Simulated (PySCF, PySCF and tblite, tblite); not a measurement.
# C₄H₈O₃S: a path driven as ring inversion, and NMR exchange

Aim: the barrier and rate of ring inversion in C₄H₈O₃S (`O=S1(=O)CCCOC1`), and what it does to NMR lines.

Programs: PySCF 2.14.0 with density-fitted response routines of our own, and tblite 0.8.0. All values are computed, except where a source is named. Atoms count from 0 throughout.

### Step 1. The starting structure

16 atoms, charge 0, multiplicity 1; geometry from: force field or distance geometry start.

Bonds of the start (Å): C3–C4 1.51, C3–H8 1.11, C3–H9 1.10, C4–C5 1.52, C4–H10 1.09, C4–H11 1.10, C5–H12 1.11, C5–H13 1.10, C5–O6 1.42, C7–H14 1.09, C7–H15 1.10, O0–S1 1.45, O6–C7 1.44, S1–C3 1.78, S1–C7 1.80, S1–O2 1.43.

### Step 2. GFN2-xTB relaxation, start minimum

What the job is given:

```
{"job": {"xc": "GFN2-xTB", "basis": "xTB", "kind": "relax"}, "charge": 0, "multiplicity": 1}
O     -2.292400    -0.906300     1.223600
S     -1.540800    -0.377800     0.097300
O     -2.103600    -0.319000    -1.218800
C     -0.029100    -1.309600    -0.006400
C      1.049100    -0.553900    -0.742300
C      1.351000     0.790600    -0.095600
O      0.249700     1.687800    -0.191600
C     -0.888100     1.237700     0.561000
H      0.298600    -1.537900     1.027000
H     -0.265500    -2.263500    -0.492600
H      1.959400    -1.159500    -0.786700
H      0.716700    -0.385900    -1.780000
H      1.642500     0.672400     0.967000
H      2.199200     1.263200    -0.616600
H     -0.646700     1.217500     1.624400
H     -1.707400     1.953000     0.419000
```

On the command line:

```console
OMP_NUM_THREADS=1 python ens_run.py task.json out
```

One launch serves the whole session.

The program printed:

```text
step      E/eV     max force
  0    -763.53711    1.695
  1    -763.62729    0.785
  2    -763.65935    0.490
  3    -763.67959    0.379
  4    -763.69526    0.264
  5    -763.70153    0.182
  6    -763.70690    0.178
  7    -763.71143    0.148
  8    -763.71436    0.109
  9    -763.71559    0.084
 10    -763.71628    0.064
 11    -763.71696    0.064
 12    -763.71766    0.079
 13    -763.71833    0.067
 14    -763.71895    0.059
 15    -763.71957    0.064
 16    -763.72021    0.065
 17    -763.72082    0.065
 18    -763.72136    0.053
 19    -763.72186    0.060
 20    -763.72242    0.070
 21    -763.72303    0.078
 22    -763.72358    0.061
 23    -763.72398    0.064
 24    -763.72432    0.069
 25    -763.72472    0.067
 26    -763.72521    0.061
 27    -763.72569    0.049
 28    -763.72608    0.046
 29    -763.72643    0.054
 30    -763.72684    0.051
 31    -763.72733    0.051
 32    -763.72779    0.046
 33    -763.72817    0.045
 34    -763.72848    0.049
 35    -763.72872    0.037
 36    -763.72888    0.025
 37    -763.72898    0.022
 38    -763.72906    0.027
 39    -763.72914    0.026
 40    -763.72921    0.019
 41    -763.72925    0.016
 42    -763.72929    0.016
 43    -763.72934    0.018
 44    -763.72939    0.016
 45    -763.72944    0.019
 46    -763.72948    0.015
 47    -763.72952    0.016
 48    -763.72956    0.019
 49    -763.72960    0.016
 50    -763.72963    0.014
 51    -763.72967    0.017
 52    -763.72972    0.021
 53    -763.72977    0.020
 54    -763.72982    0.017
 55    -763.72985    0.016
 56    -763.72988    0.014
 57    -763.72990    0.014
 58    -763.72992    0.011
 59    -763.72993    0.005
 60    -763.72994    0.005
 61    -763.72994    0.004
 62    -763.72994    0.004
 63    -763.72994    0.003
```

Wall time 0.66 s (1 thread of Intel Xeon Platinum 8488C, shared host).

Relaxing gained 0.193 eV and moved the atoms by 0.11 Å on average (rms).

### Step 3. Relaxed scan, ring torsion 3 driven

What the job is given:

```
{"job": {"xc": "GFN2-xTB", "basis": "xTB", "coordinate": [["t", [4, 5, 6, 7], 1.0]], "kind": "drive"}, "charge": 0, "multiplicity": 1}
O     -2.409288    -0.864249     1.054074
S     -1.506710    -0.368308     0.049652
O     -1.982857    -0.278384    -1.300044
C      0.022611    -1.356894     0.063428
C      1.030508    -0.574703    -0.756386
C      1.318711     0.784193    -0.117167
O      0.208890     1.661104    -0.169457
C     -0.860585     1.265717     0.611594
H      0.311071    -1.471703     1.104966
H     -0.203760    -2.327479    -0.369792
H      1.963097    -1.134150    -0.860737
H      0.608630    -0.408039    -1.749336
H      1.641581     0.651524     0.926912
H      2.106201     1.302794    -0.668045
H     -0.601153     1.126230     1.668181
H     -1.654544     2.001291     0.500745
```

The program printed:

```text
point  coordinate     E/eV
  0     54.700     -763.69002
  1     41.600     -763.59279
  2     28.100     -763.47419
  3     14.300     -763.37112
  4     -0.300     -763.54421
  5    -14.000     -763.58636
  6    -27.500     -763.64136
  7    -40.800     -763.68613
  8    -53.900     -763.69933
  9    -67.100     -763.67603
```

Wall time 4.3 s (1 thread of Intel Xeon Platinum 8488C, shared host).

The highest point is number 3, 7.4 kcal/mol above the first.

### Step 4. Relaxed scan, ring torsion 1 driven

What the job is given:

```
{"job": {"xc": "GFN2-xTB", "basis": "xTB", "coordinate": [["t", [1, 3, 4, 5], 1.0]], "kind": "drive"}, "charge": 0, "multiplicity": 1}
O     -2.299177    -0.932316     1.269393
S     -1.505121    -0.447886     0.175835
O     -2.113368    -0.426935    -1.129018
C      0.063890    -1.372832     0.065496
C      0.944459    -0.486012    -0.789796
C      1.378784     0.744939     0.019696
O      0.441001     1.106586     1.018432
C     -0.854754     1.249333     0.556309
H      0.436173    -1.511850     1.075247
H     -0.157945    -2.327037    -0.401647
H      1.826004    -1.019184    -1.149558
H      0.353998    -0.183240    -1.657514
H      2.294826     0.539674     0.578067
H      1.557716     1.597295    -0.651040
H     -1.460349     1.663270     1.359207
H     -0.935238     1.847871    -0.356031
```

The program printed:

```text
point  coordinate     E/eV
  0     59.900     -763.65163
  1     45.700     -763.64387
  2     32.400     -763.62160
  3     19.000     -763.58599
  4      5.500     -763.54828
  5     -8.100     -763.52019
  6    -21.700     -763.50553
  7    -35.100     -763.49551
  8    -48.400     -763.47626
  9    -63.000     -763.65254
```

Wall time 3.6 s (1 thread of Intel Xeon Platinum 8488C, shared host).

The highest point is number 8, 4.0 kcal/mol above the first.

### Step 5. Relaxed scan, ring torsion 4 driven

What the job is given:

```
{"job": {"xc": "GFN2-xTB", "basis": "xTB", "coordinate": [["t", [5, 6, 7, 1], 1.0]], "kind": "drive"}, "charge": 0, "multiplicity": 1}
O     -1.285757    -0.963158     1.824679
S     -1.444759    -0.373586     0.520814
O     -2.767598    -0.343622    -0.036108
C     -0.285718    -1.191032    -0.627289
C      1.077277    -0.750993    -0.135390
C      1.300164     0.727632    -0.486762
O      0.092161     1.464377    -0.562085
C     -0.721023     1.336261     0.549364
H     -0.444340    -2.260941    -0.537097
H     -0.518381    -0.846853    -1.629694
H      1.091918    -0.892262     0.947699
H      1.876622    -1.355959    -0.566619
H      1.977252     1.194055     0.242942
H      1.735438     0.828912    -1.483392
H     -0.192683     1.457142     1.499823
H     -1.541180     2.044437     0.456684
```

The program printed:

```text
point  coordinate     E/eV
  0    -59.400     -763.65703
  1    -46.200     -763.56142
  2    -32.800     -763.46154
  3    -18.900     -763.39386
  4     -5.400     -763.53046
  5      8.000     -763.51230
  6     21.600     -763.50651
  7     34.900     -763.50944
  8     48.000     -763.50395
  9     61.000     -763.46812
```

Wall time 3.8 s (1 thread of Intel Xeon Platinum 8488C, shared host).

The highest point is number 3, 6.1 kcal/mol above the first.

### Step 6. Relaxed scan, ring torsion 1 driven

What the job is given:

```
{"job": {"xc": "GFN2-xTB", "basis": "xTB", "coordinate": [["t", [1, 3, 4, 5], 1.0]], "kind": "drive"}, "charge": 0, "multiplicity": 1}
O     -2.303835    -0.919753     1.270428
S     -1.507727    -0.443856     0.174621
O     -2.112948    -0.434771    -1.131712
C      0.062397    -1.368370     0.075671
C      0.944845    -0.487349    -0.783626
C      1.375068     0.750589     0.017534
O      0.433786     1.119794     1.010239
C     -0.860553     1.257288     0.542643
H      0.432103    -1.499500     1.087400
H     -0.157599    -2.326148    -0.385052
H      1.828330    -1.022291    -1.136164
H      0.357127    -0.192201    -1.655872
H      2.289594     0.550699     0.580406
H      1.555430     1.597616    -0.659579
H     -1.469327     1.677203     1.340003
H     -0.938798     1.848191    -0.374884
```

The program printed:

```text
point  coordinate     E/eV
  0     59.900     -763.65132
  1     45.700     -763.64384
  2     32.400     -763.62153
  3     19.000     -763.58591
  4      5.500     -763.54822
  5     -8.200     -763.52016
  6    -21.700     -763.50552
  7    -35.100     -763.49550
  8    -48.500     -763.47625
  9    -63.000     -763.65259
```

It took 2.4 s on 1 thread of Intel Xeon Platinum 8488C, shared host.

The highest point is number 8, 4.0 kcal/mol above the first.

### Step 7. Nudged elastic band, leg 1

What the job is given:

```
{"job": {"xc": "GFN2-xTB", "basis": "xTB", "kind": "neb"}, "charge": 0, "multiplicity": 1}
O     -2.409288    -0.864249     1.054074
S     -1.506710    -0.368308     0.049652
O     -1.982857    -0.278384    -1.300044
C      0.022611    -1.356894     0.063428
C      1.030508    -0.574703    -0.756386
C      1.318711     0.784193    -0.117167
O      0.208890     1.661104    -0.169457
C     -0.860585     1.265717     0.611594
H      0.311071    -1.471703     1.104966
H     -0.203760    -2.327479    -0.369792
H      1.963097    -1.134150    -0.860737
H      0.608630    -0.408039    -1.749336
H      1.641581     0.651524     0.926912
H      2.106201     1.302794    -0.668045
H     -0.601153     1.126230     1.668181
H     -1.654544     2.001291     0.500745
```

The program printed:

```text
image   E - E0 / eV
  0       0.0000
  1       0.1344
  2       0.3737
  3       0.0634
  4       0.0359
  5       0.0373
  6       0.0291
```

Wall time 6.3 s (1 thread of Intel Xeon Platinum 8488C, shared host); peak memory 0.2 GiB.

The run did not converge, so its numbers are no properties of the molecule.

### Step 8. Saddle search, leg 1

What the job is given:

```
{"job": {"xc": "GFN2-xTB", "basis": "xTB", "kind": "saddle"}, "charge": 0, "multiplicity": 1}
O     -2.516794    -0.847605     0.867719
S     -1.492094    -0.363741    -0.014727
O     -1.819325    -0.236079    -1.406432
C      0.025135    -1.341114     0.146506
C      0.996554    -0.583829    -0.731454
C      1.386426     0.783079    -0.168296
O      0.381836     1.637183     0.373745
C     -0.904302     1.217960     0.694218
H      0.292029    -1.350675     1.198869
H     -0.155060    -2.351626    -0.208314
H      1.917071    -1.150697    -0.888524
H      0.511387    -0.451766    -1.701485
H      2.124275     0.630213     0.636092
H      1.865656     1.373554    -0.955521
H     -1.006981     1.039520     1.773172
H     -1.605812     1.995622     0.384431
```

The program printed:

```text
step      E/eV     max force
  0    -763.37112   0.6052
  1    -763.35102   0.3252
  2    -763.32833   0.3638
  3    -763.33379   0.4946
  4    -763.35284   0.4012
  5    -763.34500   0.2406
  6    -763.35862   0.0670
  7    -763.36870   0.1201
  8    -763.36323   0.0237
  9    -763.36898   0.0391
 10    -763.37433   0.0449
 11    -763.37932   0.0290
 12    -763.38536   0.0740
 13    -763.38193   0.0185
 14    -763.38533   0.0306
 15    -763.38852   0.0344
 16    -763.39154   0.0226
 17    -763.39540   0.0547
 18    -763.39316   0.0149
 19    -763.39533   0.0234
 20    -763.39744   0.0263
 21    -763.39950   0.0177
 22    -763.40229   0.0392
 23    -763.40064   0.0132
 24    -763.40221   0.0184
 25    -763.40377   0.0202
 26    -763.40535   0.0158
 27    -763.40755   0.0294
 28    -763.40981   0.0327
 29    -763.41213   0.0348
 30    -763.41453   0.0357
 31    -763.41706   0.0242
 32    -763.42070   0.0561
 33    -763.41851   0.0170
 34    -763.42060   0.0252
 35    -763.42277   0.0272
 36    -763.42503   0.0214
 37    -763.42829   0.0406
 38    -763.43174   0.0452
 39    -763.43534   0.0462
 40    -763.43909   0.0462
 41    -763.44301   0.0314
 42    -763.44855   0.0717
 43    -763.44524   0.0229
 44    -763.44841   0.0324
 45    -763.45162   0.0348
 46    -763.45486   0.0262
 47    -763.45938   0.0474
 48    -763.46386   0.0479
 49    -763.46822   0.0430
 50    -763.47393   0.0576
 51    -763.47947   0.0411
 52    -763.48562   0.1212
 53    -763.48230   0.0185
 54    -763.48584   0.0392
 55    -763.48902   0.0362
 56    -763.49287   0.0348
 57    -763.49652   0.1063
 58    -763.49480   0.0131
 59    -763.49704   0.0338
 60    -763.49576   0.0099
 61    -763.49703   0.0103
 62    -763.49819   0.0136
 63    -763.49930   0.0136
 64    -763.50034   0.0146
 65    -763.50135   0.0153
 66    -763.50235   0.0099
 67    -763.50370   0.0213
 68    -763.50504   0.0330
 69    -763.50547   0.0808
 70    -763.50505   0.0073
lowest wavenumbers (cm-1): -59.7 16.6 248.9 266.8 303.5 336.4
```

It took 15 s on 1 thread of Intel Xeon Platinum 8488C, shared host; peak memory 0.2 GiB.

The run did not converge, so its numbers are no properties of the molecule.

Point group C1; 1 imaginary mode, 60i cm⁻¹, carried by O0, C7, C3, O2.

### Step 9. Saddle search, leg 1

What the job is given:

```
{"job": {"xc": "GFN2-xTB", "basis": "xTB", "kind": "saddle"}, "charge": 0, "multiplicity": 1}
O     -2.426308    -0.879237     1.037311
S     -1.480761    -0.402896     0.068939
O     -1.918845    -0.315342    -1.297681
C      0.055896    -1.360650     0.113449
C      0.964216    -0.539991    -0.777785
C      1.421955     0.733018    -0.074529
O      0.441100     1.568186     0.532421
C     -0.914347     1.254135     0.627792
H      0.381023    -1.408659     1.148537
H     -0.140540    -2.355681    -0.274280
H      1.855589    -1.100676    -1.067726
H      0.402567    -0.295421    -1.682096
H      2.133614     0.466118     0.720138
H      1.947154     1.370947    -0.796374
H     -1.216554     1.298958     1.678582
H     -1.505761     1.967192     0.043301
```

The program printed:

```text
step      E/eV     max force
  0    -763.35622   0.1044
  1    -763.36677   0.0611
  2    -763.37578   0.1195
  3    -763.37094   0.0221
  4    -763.37611   0.0408
  5    -763.38088   0.0467
  6    -763.38533   0.0296
  7    -763.39070   0.0780
  8    -763.38766   0.0169
  9    -763.39069   0.0305
 10    -763.39357   0.0355
 11    -763.39634   0.0234
 12    -763.39994   0.0576
 13    -763.39784   0.0145
 14    -763.39988   0.0242
 15    -763.40189   0.0272
 16    -763.40390   0.0184
 17    -763.40667   0.0415
 18    -763.40502   0.0133
 19    -763.40659   0.0193
 20    -763.40819   0.0212
 21    -763.40981   0.0168
 22    -763.41212   0.0305
 23    -763.41452   0.0348
 24    -763.41703   0.0360
 25    -763.41964   0.0369
 26    -763.42239   0.0252
 27    -763.42639   0.0578
 28    -763.42399   0.0185
 29    -763.42628   0.0262
 30    -763.42866   0.0293
 31    -763.43112   0.0224
 32    -763.43468   0.0418
 33    -763.43840   0.0456
 34    -763.44226   0.0465
 35    -763.44624   0.0465
 36    -763.45196   0.0475
 37    -763.45766   0.0780
 38    -763.46339   0.0691
 39    -763.47076   0.1059
 40    -763.47745   0.1415
 41    -763.48442   0.0561
 42    -763.48990   0.1655
 43    -763.48722   0.0215
 44    -763.49054   0.0455
 45    -763.48865   0.0142
 46    -763.49050   0.0136
 47    -763.49282   0.0262
 48    -763.49489   0.0255
 49    -763.49737   0.0368
 50    -763.49953   0.0460
 51    -763.50170   0.0237
 52    -763.50405   0.0735
 53    -763.50284   0.0111
 54    -763.50435   0.0271
 55    -763.50573   0.0578
 56    -763.50476   0.0116
 57    -763.50530   0.0181
 58    -763.50578   0.0209
 59    -763.50620   0.0205
 60    -763.50671   0.0299
 61    -763.50722   0.0130
 62    -763.50735   0.0160
 63    -763.50736   0.0014
lowest wavenumbers (cm-1): -78.1 82.4 254.1 281.6 292.3 328.3
```

Wall time 14 s (1 thread of Intel Xeon Platinum 8488C, shared host); peak memory 0.2 GiB.

Point group C1; 1 imaginary mode, 78i cm⁻¹, carried by C3, O0, O2, C4. It was not shown to link both ends.

### Step 10. Nudged elastic band, leg 3

What the job is given:

```
{"job": {"xc": "GFN2-xTB", "basis": "xTB", "kind": "neb"}, "charge": 0, "multiplicity": 1}
O     -1.285757    -0.963158     1.824679
S     -1.444759    -0.373586     0.520814
O     -2.767598    -0.343622    -0.036108
C     -0.285718    -1.191032    -0.627289
C      1.077277    -0.750993    -0.135390
C      1.300164     0.727632    -0.486762
O      0.092161     1.464377    -0.562085
C     -0.721023     1.336261     0.549364
H     -0.444340    -2.260941    -0.537097
H     -0.518381    -0.846853    -1.629694
H      1.091918    -0.892262     0.947699
H      1.876622    -1.355959    -0.566619
H      1.977252     1.194055     0.242942
H      1.735438     0.828912    -1.483392
H     -0.192683     1.457142     1.499823
H     -1.541180     2.044437     0.456684
```

The program printed:

```text
image   E - E0 / eV
  0       0.0000
  1       0.3112
  2      -0.0186
  3       0.1500
  4       0.2410
  5       0.1653
  6       0.1311
```

Wall time 4.5 s (1 thread of Intel Xeon Platinum 8488C, shared host); peak memory 0.2 GiB.

The highest point is number 1, 7.2 kcal/mol above the first.

### Step 11. Saddle search, leg 3

What the job is given:

```
{"job": {"xc": "GFN2-xTB", "basis": "xTB", "kind": "saddle"}, "charge": 0, "multiplicity": 1}
O     -1.261894    -0.980341     1.796150
S     -1.404693    -0.375155     0.500721
O     -2.724167    -0.314680    -0.062718
C     -0.256916    -1.205732    -0.629213
C      1.096205    -0.755752    -0.120044
C      1.345431     0.697360    -0.501969
O      0.470335     1.671054     0.049434
C     -0.761405     1.350416     0.622504
H     -0.416156    -2.275891    -0.533419
H     -0.476660    -0.873922    -1.639709
H      1.105065    -0.871127     0.966511
H      1.901382    -1.363431    -0.538227
H      2.346036     0.999934    -0.172707
H      1.307399     0.790584    -1.598170
H     -0.733926     1.538767     1.701382
H     -1.536034     1.967918     0.159476
```

The program printed:

```text
step      E/eV     max force
  0    -763.38962   0.0274
  1    -763.39581   0.0834
  2    -763.39222   0.0267
  3    -763.39574   0.0464
  4    -763.39908   0.0539
  5    -763.40234   0.0622
  6    -763.40568   0.0357
  7    -763.41009   0.1016
  8    -763.40754   0.0177
  9    -763.41015   0.0379
 10    -763.41286   0.0431
 11    -763.41573   0.0278
 12    -763.41985   0.0715
 13    -763.41739   0.0175
 14    -763.41977   0.0298
 15    -763.42226   0.0331
 16    -763.42488   0.0236
 17    -763.42866   0.0505
 18    -763.42638   0.0190
 19    -763.42855   0.0247
 20    -763.43078   0.0274
 21    -763.43309   0.0223
 22    -763.43641   0.0370
 23    -763.43985   0.0413
 24    -763.44341   0.0413
 25    -763.44705   0.0413
 26    -763.45228   0.0417
 27    -763.45750   0.0675
 28    -763.46273   0.0599
 29    -763.46959   0.0901
 30    -763.47597   0.1067
 31    -763.48235   0.0496
 32    -763.48835   0.1543
 33    -763.48532   0.0208
 34    -763.48889   0.0466
 35    -763.48684   0.0152
 36    -763.48882   0.0145
 37    -763.49133   0.0273
 38    -763.49357   0.0262
 39    -763.49623   0.0372
 40    -763.49853   0.0454
 41    -763.50077   0.0234
 42    -763.50313   0.0718
 43    -763.50193   0.0105
 44    -763.50344   0.0257
 45    -763.50496   0.0356
 46    -763.50570   0.0354
 47    -763.50626   0.0594
 48    -763.50682   0.0536
 49    -763.50724   0.0449
 50    -763.50732   0.0283
 51    -763.50736   0.0054
 52    -763.50736   0.0010
lowest wavenumbers (cm-1): -78.1 82.5 254.1 281.7 292.3 328.3
```

Wall time 11 s (1 thread of Intel Xeon Platinum 8488C, shared host); peak memory 0.2 GiB.

Point group C1; 1 imaginary mode, 78i cm⁻¹, carried by C3, O2, O0, C4. It was not shown to link both ends.

### Step 12. Saddle search, leg 3

What the job is given:

```
{"job": {"xc": "GFN2-xTB", "basis": "xTB", "kind": "saddle"}, "charge": 0, "multiplicity": 1}
O     -1.161462    -0.960777     1.832698
S     -1.393226    -0.384003     0.537091
O     -2.743536    -0.375483     0.047768
C     -0.275805    -1.189996    -0.640011
C      1.084796    -0.766676    -0.129415
C      1.362290     0.690029    -0.478665
O      0.395478     1.664911    -0.100610
C     -0.785682     1.359405     0.570746
H     -0.441004    -2.261622    -0.580704
H     -0.507279    -0.818285    -1.633438
H      1.093499    -0.909846     0.953884
H      1.883146    -1.373279    -0.562279
H      2.308832     0.998969    -0.016562
H      1.473347     0.786519    -1.566973
H     -0.704727     1.589777     1.640769
H     -1.588668     1.950358     0.125698
```

The program printed:

```text
step      E/eV     max force
  0    -763.39386   0.2987
  1    -763.38370   0.1961
  2    -763.38923   0.2035
  3    -763.39678   0.1691
  4    -763.40107   0.2543
  5    -763.40932   0.1786
  6    -763.41394   0.1345
  7    -763.42048   0.2300
  8    -763.41751   0.0263
  9    -763.42138   0.0644
 10    -763.41906   0.0197
 11    -763.42130   0.0215
 12    -763.42362   0.0298
 13    -763.42604   0.0298
 14    -763.42855   0.0314
 15    -763.43115   0.0323
 16    -763.43386   0.0242
 17    -763.43775   0.0452
 18    -763.44181   0.0505
 19    -763.44601   0.0503
 20    -763.45030   0.0494
 21    -763.45643   0.0508
 22    -763.46243   0.0850
 23    -763.46834   0.0708
 24    -763.47561   0.1095
 25    -763.48175   0.1936
 26    -763.47906   0.0174
 27    -763.48277   0.0462
 28    -763.48061   0.0155
 29    -763.48268   0.0191
 30    -763.48464   0.0191
 31    -763.48720   0.0166
 32    -763.49036   0.0389
 33    -763.48854   0.0124
 34    -763.49030   0.0163
 35    -763.49193   0.0162
 36    -763.49400   0.0143
 37    -763.49647   0.0376
 38    -763.49507   0.0094
 39    -763.49645   0.0140
 40    -763.49773   0.0151
 41    -763.49893   0.0106
 42    -763.50046   0.0214
 43    -763.50193   0.0257
 44    -763.50337   0.0300
 45    -763.50456   0.0760
 46    -763.50383   0.0117
 47    -763.50463   0.0144
 48    -763.50513   0.0216
 49    -763.50560   0.0207
 50    -763.50617   0.0304
 51    -763.50679   0.0157
 52    -763.50725   0.0394
 53    -763.50708   0.0041
lowest wavenumbers (cm-1): -72.9 76.9 253.8 278.5 294.8 331.2
```

It took 12 s on 1 thread of Intel Xeon Platinum 8488C, shared host; peak memory 0.2 GiB.

Point group C1; 1 imaginary mode, 73i cm⁻¹, carried by C3, O2, O0, H8. It was not shown to link both ends.

(Continued in part 2 of 3.)
